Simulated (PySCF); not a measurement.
# [Gd(C4H4)2]−: forces at shaken geometries

How stiff is [Gd(C4H4)2]−? Its atoms are displaced at random by several amounts. The species was built from a template and needn't be a known compound.

Method: PBE0, Gd lcecp-1-SVP with ECP53, C def2-SVP, H def2-SVP; scalar-relativistic core potentials, no spin–orbit coupling; program: PySCF 2.14.0.

3 further runs of the same task are left out: 2 for a known fault of the program, 1 that didn't finish.

### 1 Where the work starts

17 atoms, charge -1, spin multiplicity 1.

Bond lengths: Gd1–C2 2.600 Å, Gd1–C3 2.603 Å, Gd1–C4 2.531 Å, Gd1–C5 2.532 Å, Gd1–C10 2.570 Å, Gd1–C11 2.551 Å, Gd1–C12 2.559 Å, Gd1–C13 2.580 Å, C2–C3 1.436 Å, C2–C5 1.466 Å, C2–H6 1.095 Å, C3–C4 1.450 Å, C3–H7 1.094 Å, C4–C5 1.479 Å, C4–H8 1.092 Å, C5–H9 1.094 Å, C10–C11 1.467 Å, C10–C13 1.450 Å and more. Angles: C2–Gd1–C3 32.0°, C2–Gd1–C4 47.2°, C2–Gd1–C5 33.1°, C2–Gd1–C10 133.4°, C2–Gd1–C11 163.7°, C2–Gd1–C12 135.2°, C2–Gd1–C13 116.4°, C3–Gd1–C4 32.8°, C3–Gd1–C5 47.4°, C3–Gd1–C10 128.3°, C3–Gd1–C11 138.8°, C3–Gd1–C12 105.7°, C3–Gd1–C13 98.5°, C4–Gd1–C5 34.0°, C4–Gd1–C10 153.0°, C4–Gd1–C11 137.1°, C4–Gd1–C12 110.2°, C4–Gd1–C13 120.5° and more.

Geometry (Å):

```
Gd    0.2721   -0.6731   -0.0031
C     0.9405    0.2696    2.3264
C    -0.2451    0.9817    1.9385
C    -1.0455   -0.2153    2.1084
C     0.1664   -0.9612    2.5105
H     1.9898    0.5451    2.4741
H    -0.4487    1.9913    1.5708
H    -2.1135   -0.3851    2.2630
H     0.2968   -1.7982    3.2030
C     1.0122   -0.1324   -2.4043
C    -0.2196   -0.9234   -2.4933
C    -0.9793    0.2390   -2.0403
C     0.2417    1.0117   -1.9563
H     2.0234   -0.2631   -2.7986
H    -0.4896   -1.8151   -3.0658
H    -2.0416    0.4723   -1.9427
H     0.4803    2.0445   -1.6905
```

Formal oxidation states: Gd +3. Each metal's 7 4f electrons lie in its core potential, so multiplicities, spins and levels count the valence alone. An earlier session relaxed this geometry at PBE0, Gd lcecp-1-SVP with ECP53, C def2-SVP, H def2-SVP (singlet, point group C1).

Its energy there is -344.836489 Eh.

### 2 Atoms moved at random, σ = 0.1 Å

Contents of run.py (the lines that set the calculation):

```python
mol = gto.M(atom='''
Gd     0.31562    -0.88390    -0.08007
C      1.05467     0.47726     2.31649
C     -0.31477     0.83859     1.81396
C     -0.99995    -0.19182     2.21642
C      0.23463    -0.96457     2.28785
H      2.04258     0.47024     2.46066
H     -0.51557     2.10678     1.51937
H     -2.04977    -0.53250     2.36723
H      0.21118    -1.71539     3.38915
C      0.99482    -0.07821    -2.14282
C     -0.21090    -0.96608    -2.58635
C     -1.22143     0.18038    -2.00981
C      0.34128     1.00410    -2.06449
H      1.92351    -0.21688    -2.85810
H     -0.43543    -1.89680    -3.03880
H     -2.09633     0.63491    -1.91871
H      0.56622     2.12221    -1.67200''',
    basis={'Gd': 'lcecp-1-SVP', 'C': 'def2-SVP', 'H': 'def2-SVP'},
    ecp={'Gd': 'lcecp-1-SVP'},
    charge=-1, spin=0)
mf = dft.RKS(mol, xc='PBE0')
mf.grids.atom_grid = (50, 194)  # f atoms: unpruned, at least (60, 302)
mf = mf.density_fit()  # fitting sets: Gd AutoAux, C def2-universal-JKFIT, H def2-universal-JKFIT
mf.conv_tol = 1e-08; mf.max_cycle = 55
mf.kernel(dm0)  # dm0: the density of the relaxed state
```

Launch:

```bash
> OMP_NUM_THREADS=4 python run.py
```

The program printed:

```text
init E= -344.365233612857
  HOMO = -0.138532152267707  LUMO = -0.0348461227983865  gap/eV = 2.82144
cycle= 1 E= -344.450545897877  delta_E= -0.0853  |g|= 0.623  |ddm|= 2.64
  HOMO = 0.0678656111295712  LUMO = 0.0910533650789969  gap/eV = 0.63097
cycle= 2 E= -344.215021337347  delta_E= 0.236  |g|= 1.09  |ddm|=  2.8
  HOMO = 0.0155945477820172  LUMO = 0.0900242337550559  gap/eV = 2.02533
cycle= 3 E= -344.558650524892  delta_E= -0.344  |g|= 0.177  |ddm|= 1.84
  HOMO = 0.00344279306278076  LUMO = 0.0832361337237053  gap/eV = 2.17129
cycle= 4 E= -344.566035205847  delta_E= -0.00738  |g|= 0.0782  |ddm|= 0.398
  HOMO = 0.00525527146832452  LUMO = 0.083436295356945  gap/eV = 2.12741
cycle= 5 E= -344.567666183354  delta_E= -0.00163  |g|= 0.0245  |ddm|= 0.141
  HOMO = 0.00643621839371633  LUMO = 0.0842367480331667  gap/eV = 2.11706
cycle= 6 E= -344.567817334028  delta_E= -0.000151  |g|= 0.00992  |ddm|= 0.0502
  HOMO = 0.00570066824983048  LUMO = 0.0839923482586187  gap/eV = 2.13043
cycle= 7 E= -344.567848194543  delta_E= -3.09e-05  |g|= 0.00224  |ddm|= 0.0186
  HOMO = 0.0057527438986615  LUMO = 0.0840138559978953  gap/eV = 2.12959
cycle= 8 E= -344.567850054823  delta_E= -1.86e-06  |g|= 0.00138  |ddm|= 0.00555
  HOMO = 0.00575383551109429  LUMO = 0.0839914370717771  gap/eV = 2.12895
cycle= 9 E= -344.567850921728  delta_E= -8.67e-07  |g|= 0.000454  |ddm|= 0.00344
  HOMO = 0.00575607867968196  LUMO = 0.0840098932084175  gap/eV = 2.12939
cycle= 10 E= -344.567851123395  delta_E= -2.02e-07  |g|= 0.000206  |ddm|= 0.00265
  HOMO = 0.00575385598179435  LUMO = 0.0839956700105517  gap/eV = 2.12907
cycle= 11 E= -344.567851156237  delta_E= -3.28e-08  |g|= 0.0001  |ddm|= 0.000961
  HOMO = 0.00574532476698322  LUMO = 0.0839931303193335  gap/eV = 2.12923
cycle= 12 E= -344.56785116387  delta_E= -7.63e-09  |g|= 4.11e-05  |ddm|= 0.000435
  HOMO = 0.00574940142395782  LUMO = 0.0839929369031633  gap/eV = 2.12912
Extra cycle  E= -344.567851164901  delta_E= -1.03e-09  |g|= 6.73e-05  |ddm|= 0.000298
converged SCF energy = -344.567851164901
```

Wall time 11 s (4 threads of Arm Neoverse V1, shared host).

Read off: E = -344.567851 Eh (+7.310 eV from the relaxed state), HOMO 0.16 eV, LUMO 2.29 eV, Mulliken charge on Gd1 +0.61 e, largest force component 12.217 eV/Å. The highest filled level lies above zero; it isn't the detachment energy.

| atom | Fx | Fy | Fz (eV/Å) |
| --- | --- | --- | --- |
| Gd1 | -1.537 | 1.416 | 1.126 |
| C2 | -7.693 | -4.462 | -2.619 |
| C3 | 4.526 | 11.053 | -0.592 |
| C4 | -3.551 | -4.932 | -0.328 |
| C5 | 1.678 | -2.256 | 6.221 |
| H6 | 4.309 | 1.058 | 0.080 |
| H7 | -0.176 | -3.774 | 0.545 |
| H8 | 0.623 | 0.542 | -0.413 |
| H9 | 0.478 | 1.825 | -2.893 |
| C10 | 5.228 | -9.265 | -7.099 |
| C11 | -1.165 | 3.450 | 3.376 |
| C12 | 12.217 | -1.647 | -1.309 |
| C13 | -9.273 | 8.947 | 3.699 |
| H14 | -0.966 | 0.169 | 1.703 |
| H15 | 0.167 | -1.222 | -0.772 |
| H16 | -4.676 | 1.626 | 0.044 |
| H17 | -0.188 | -2.528 | -0.770 |

### 3 Atoms moved at random, σ = 0.15 Å

Contents of run.py (the lines that set the calculation):

```python
mol = gto.M(atom='''
Gd     0.23251    -0.73596     0.10091
C      1.16170     0.18131     2.09189
C     -0.25804     1.19321     1.83531
C     -0.95107     0.09787     2.25918
C      0.21351    -0.85911     2.52949
H      1.89312     0.71346     2.55314
H     -0.26331     2.03370     1.61817
H     -2.38883    -0.34479     2.10342
H      0.27209    -2.09204     2.94194
C      1.00381    -0.03842    -2.55614
C      0.02178    -0.76837    -2.30377
C     -0.91699     0.22240    -1.98342
C      0.00821     0.83856    -1.76790
H      1.89170    -0.22882    -2.73415
H     -0.37115    -1.84087    -2.92333
H     -1.99836     0.05293    -1.94011
H      0.28967     1.96326    -1.82463''',
    basis={'Gd': 'lcecp-1-SVP', 'C': 'def2-SVP', 'H': 'def2-SVP'},
    ecp={'Gd': 'lcecp-1-SVP'},
    charge=-1, spin=0)
mf = dft.RKS(mol, xc='PBE0')
mf.grids.atom_grid = (50, 194)  # f atoms: unpruned, at least (60, 302)
mf = mf.density_fit()  # fitting sets: Gd AutoAux, C def2-universal-JKFIT, H def2-universal-JKFIT
mf.conv_tol = 1e-08; mf.max_cycle = 55
mf.kernel(dm0)  # dm0: the density of the relaxed state
```

Launch:

```bash
> OMP_NUM_THREADS=4 python run.py
```

The program printed:

```text
init E= -344.411038093396
  HOMO = -0.190267838063331  LUMO = -0.0915409166642505  gap/eV = 2.68650
cycle= 1 E= -344.247844852012  delta_E= 0.163  |g|= 0.673  |ddm|= 3.71
  HOMO = 0.10783269957755  LUMO = 0.117152442346011  gap/eV = 0.25360
cycle= 2 E= -343.688440438443  delta_E= 0.559  |g|=  1.4  |ddm|= 5.65
  HOMO = 0.00838086559854574  LUMO = 0.0922771678769809  gap/eV = 2.28293
cycle= 3 E= -344.340525028813  delta_E= -0.652  |g|= 0.379  |ddm|= 4.96
  HOMO = 0.0265054897546833  LUMO = 0.0830218276682029  gap/eV = 1.53789
cycle= 4 E= -344.385357995132  delta_E= -0.0448  |g|= 0.105  |ddm|= 0.843
  HOMO = 0.0301580633205223  LUMO = 0.0851098504241943  gap/eV = 1.49531
cycle= 5 E= -344.388164940769  delta_E= -0.00281  |g|= 0.0649  |ddm|= 0.279
  HOMO = 0.0293132543178753  LUMO = 0.0867090994910367  gap/eV = 1.56182
cycle= 6 E= -344.389150430539  delta_E= -0.000985  |g|= 0.0314  |ddm|= 0.177
  HOMO = 0.0284910609538684  LUMO = 0.0870935844478478  gap/eV = 1.59466
cycle= 7 E= -344.389415848254  delta_E= -0.000265  |g|= 0.00919  |ddm|= 0.0656
  HOMO = 0.0276993323844668  LUMO = 0.0869526771056623  gap/eV = 1.61237
cycle= 8 E= -344.389439101631  delta_E= -2.33e-05  |g|= 0.00433  |ddm|= 0.0231
  HOMO = 0.0274949064729562  LUMO = 0.0869479869356979  gap/eV = 1.61780
cycle= 9 E= -344.389446473868  delta_E= -7.37e-06  |g|= 0.00168  |ddm|= 0.0126
  HOMO = 0.0272770347072182  LUMO = 0.0868665083460556  gap/eV = 1.62151
cycle= 10 E= -344.389448953359  delta_E= -2.48e-06  |g|= 0.000819  |ddm|= 0.00951
  HOMO = 0.0271847881506631  LUMO = 0.0868149765704249  gap/eV = 1.62262
cycle= 11 E= -344.389450071403  delta_E= -1.12e-06  |g|= 0.000444  |ddm|= 0.00791
  HOMO = 0.0271324772039208  LUMO = 0.0867970189403682  gap/eV = 1.62355
cycle= 12 E= -344.389450488485  delta_E= -4.17e-07  |g|= 0.000236  |ddm|= 0.00497
  HOMO = 0.027104480909852  LUMO = 0.0867770584351444  gap/eV = 1.62377
cycle= 13 E= -344.389450628181  delta_E= -1.4e-07  |g|= 0.000152  |ddm|= 0.0031
  HOMO = 0.0270765291358828  LUMO = 0.0867659311799915  gap/eV = 1.62423
cycle= 14 E= -344.389450692617  delta_E= -6.44e-08  |g|= 4.58e-05  |ddm|= 0.00312
  HOMO = 0.0270685578982555  LUMO = 0.0867618094634839  gap/eV = 1.62434
cycle= 15 E= -344.389450695837  delta_E= -3.22e-09  |g|= 2.77e-05  |ddm|= 0.000624
  HOMO = 0.0270690073291853  LUMO = 0.0867617252741137  gap/eV = 1.62432
Extra cycle  E= -344.389450696027  delta_E= -1.9e-10  |g|= 3.98e-05  |ddm|= 0.000146
converged SCF energy = -344.389450696027
```

Run time: 12 s. Hardware: 4 threads of Arm Neoverse V1, shared host.

Result: E = -344.389451 Eh (+12.165 eV from the relaxed state), HOMO 0.74 eV, LUMO 2.36 eV, Mulliken charge on Gd1 +0.52 e, largest force component 23.642 eV/Å. The gap is small, and the closed shell wasn't tested for a lower spin-broken solution. The highest filled level lies above zero; it isn't the detachment energy.

| atom | Fx | Fy | Fz (eV/Å) |
| --- | --- | --- | --- |
| Gd1 | 0.278 | 0.976 | -0.912 |
| C2 | -4.479 | 0.551 | -2.137 |
| C3 | 3.871 | -16.843 | 3.402 |
| C4 | -2.408 | -4.536 | 1.255 |
| C5 | -2.538 | -1.573 | 1.342 |
| H6 | 2.737 | 1.359 | 2.041 |
| H7 | -0.625 | 15.108 | -3.919 |
| H8 | 3.736 | 1.383 | 0.353 |
| H9 | -0.137 | 4.010 | -1.095 |
| C10 | -0.904 | 7.609 | 2.653 |
| C11 | -10.412 | -13.904 | -3.890 |
| C12 | -22.591 | -15.585 | -3.102 |
| C13 | 23.642 | 21.116 | 3.395 |
| H14 | 9.611 | -1.382 | -1.705 |
| H15 | 0.996 | 1.812 | 1.347 |
| H16 | 0.158 | 0.814 | 0.186 |
| H17 | -0.936 | -0.915 | 0.785 |

### 4 Atoms moved at random, σ = 0.06 Å

Contents of run.py (the lines that set the calculation):

```python
mol = gto.M(atom='''
Gd     0.33035    -0.63217    -0.06929
C      0.89975     0.17812     2.26862
C     -0.16556     0.91515     1.93701
C     -1.01328    -0.14291     2.20482
C      0.17611    -0.98417     2.41412
H      1.93672     0.55128     2.56866
H     -0.40595     1.99950     1.59504
H     -2.13897    -0.38768     2.39424
H      0.18211    -1.75269     3.20561
C      1.04563    -0.10097    -2.45048
C     -0.15295    -0.99295    -2.54997
C     -1.02885     0.26844    -2.07980
C      0.22156     0.97183    -1.97769
H      2.05514    -0.30273    -2.79959
H     -0.48364    -1.69041    -3.02223
H     -2.14857     0.47282    -1.90152
H      0.53074     2.01783    -1.73755''',
    basis={'Gd': 'lcecp-1-SVP', 'C': 'def2-SVP', 'H': 'def2-SVP'},
    ecp={'Gd': 'lcecp-1-SVP'},
    charge=-1, spin=0)
mf = dft.RKS(mol, xc='PBE0')
mf.grids.atom_grid = (50, 194)  # f atoms: unpruned, at least (60, 302)
mf = mf.density_fit()  # fitting sets: Gd AutoAux, C def2-universal-JKFIT, H def2-universal-JKFIT
mf.conv_tol = 1e-08; mf.max_cycle = 55
mf.kernel(dm0)  # dm0: the density of the relaxed state
```

Launch:

```bash
> OMP_NUM_THREADS=4 python run.py
```

The program printed:

```text
init E= -344.794538356319
  HOMO = -0.0266566767729497  LUMO = 0.0671391549221241  gap/eV = 2.55231
cycle= 1 E= -344.736414872332  delta_E= 0.0581  |g|= 0.186  |ddm|= 1.04
  HOMO = 0.0320030573015817  LUMO = 0.0918862660298867  gap/eV = 1.62951
cycle= 2 E= -344.721009948985  delta_E= 0.0154  |g|= 0.31  |ddm|= 0.994
  HOMO = 0.00950761526267918  LUMO = 0.0940717434303444  gap/eV = 2.30111
cycle= 3 E= -344.747983625753  delta_E= -0.027  |g|= 0.0434  |ddm|= 0.551
  HOMO = 0.00693555600887308  LUMO = 0.0917781187677846  gap/eV = 2.30868
cycle= 4 E= -344.748411393293  delta_E= -0.000428  |g|= 0.014  |ddm|=  0.1
  HOMO = 0.00737820327051253  LUMO = 0.0926444190024895  gap/eV = 2.32021
cycle= 5 E= -344.748465697866  delta_E= -5.43e-05  |g|= 0.00437  |ddm|= 0.0339
  HOMO = 0.00708847741367791  LUMO = 0.0924395359577126  gap/eV = 2.32252
cycle= 6 E= -344.748471701654  delta_E= -6e-06  |g|= 0.00236  |ddm|= 0.0127
  HOMO = 0.00701639602456616  LUMO = 0.0923831711041956  gap/eV = 2.32295
cycle= 7 E= -344.748473621493  delta_E= -1.92e-06  |g|= 0.000441  |ddm|= 0.00499
  HOMO = 0.00700719841798758  LUMO = 0.092412824402663  gap/eV = 2.32401
cycle= 8 E= -344.74847382007  delta_E= -1.99e-07  |g|= 0.000284  |ddm|= 0.00257
  HOMO = 0.00701340783691329  LUMO = 0.0924019958060409  gap/eV = 2.32354
cycle= 9 E= -344.748473874347  delta_E= -5.43e-08  |g|= 0.000119  |ddm|= 0.00116
  HOMO = 0.00700260444799561  LUMO = 0.0923992300562357  gap/eV = 2.32376
cycle= 10 E= -344.748473885142  delta_E= -1.08e-08  |g|= 3.68e-05  |ddm|= 0.000609
  HOMO = 0.00700328170271192  LUMO = 0.092399085549344  gap/eV = 2.32374
cycle= 11 E= -344.7484738865  delta_E= -1.36e-09  |g|= 1.05e-05  |ddm|= 0.000245
  HOMO = 0.00700303827384019  LUMO = 0.0923994549535081  gap/eV = 2.32375
Extra cycle  E= -344.748473886572  delta_E= -7.2e-11  |g|= 1.45e-05  |ddm|= 6.83e-05
converged SCF energy = -344.748473886572
```

Wall time 11 s (4 threads of Arm Neoverse V1, shared host).

It gives: E = -344.748474 Eh (+2.395 eV from the relaxed state), HOMO 0.19 eV, LUMO 2.51 eV, Mulliken charge on Gd1 +0.56 e, largest force component 11.599 eV/Å. The highest filled level lies above zero; it isn't the detachment energy.

| atom | Fx | Fy | Fz (eV/Å) |
| --- | --- | --- | --- |
| Gd1 | -0.641 | -0.610 | 0.542 |
| C2 | 8.381 | 1.878 | 0.743 |
| C3 | -3.800 | 6.608 | -1.395 |
| C4 | -4.047 | -2.929 | -0.532 |
| C5 | -2.234 | -3.678 | 1.692 |
| H6 | -1.022 | -0.810 | -0.495 |
| H7 | 0.730 | -1.669 | 0.628 |
| H8 | 1.950 | 0.726 | -0.652 |
| H9 | 0.466 | 0.028 | -0.194 |
| C10 | -1.673 | -1.449 | -0.247 |
| C11 | 2.418 | 11.599 | 7.334 |
| C12 | 0.729 | -2.213 | -0.304 |
| C13 | 0.671 | 2.039 | -0.424 |
| H14 | 0.277 | 0.438 | 0.000 |
| H15 | -3.653 | -9.187 | -6.368 |
| H16 | 1.884 | -0.226 | -0.301 |
| H17 | -0.434 | -0.544 | -0.028 |

### 5 The displacements side by side

| σ (Å) | energy rise (eV) | harmonic estimate −½ F·u (eV) | largest force component (eV/Å) |
| --- | --- | --- | --- |
| 0.1 | 7.310 | 6.637 | 12.22 |
| 0.15 | 12.165 | 12.065 | 23.64 |
| 0.06 | 2.395 | 2.521 | 11.60 |

Every displacement raises the energy. For a harmonic well the rise equals −½ F·u; the two differ by at most 9 % here (a move with σ = 0.1 Å), from anharmonicity, the grid and the small forces left at the relaxed point. These are double-zeta-type bases without diffuse functions. Spin–orbit coupling is left out.
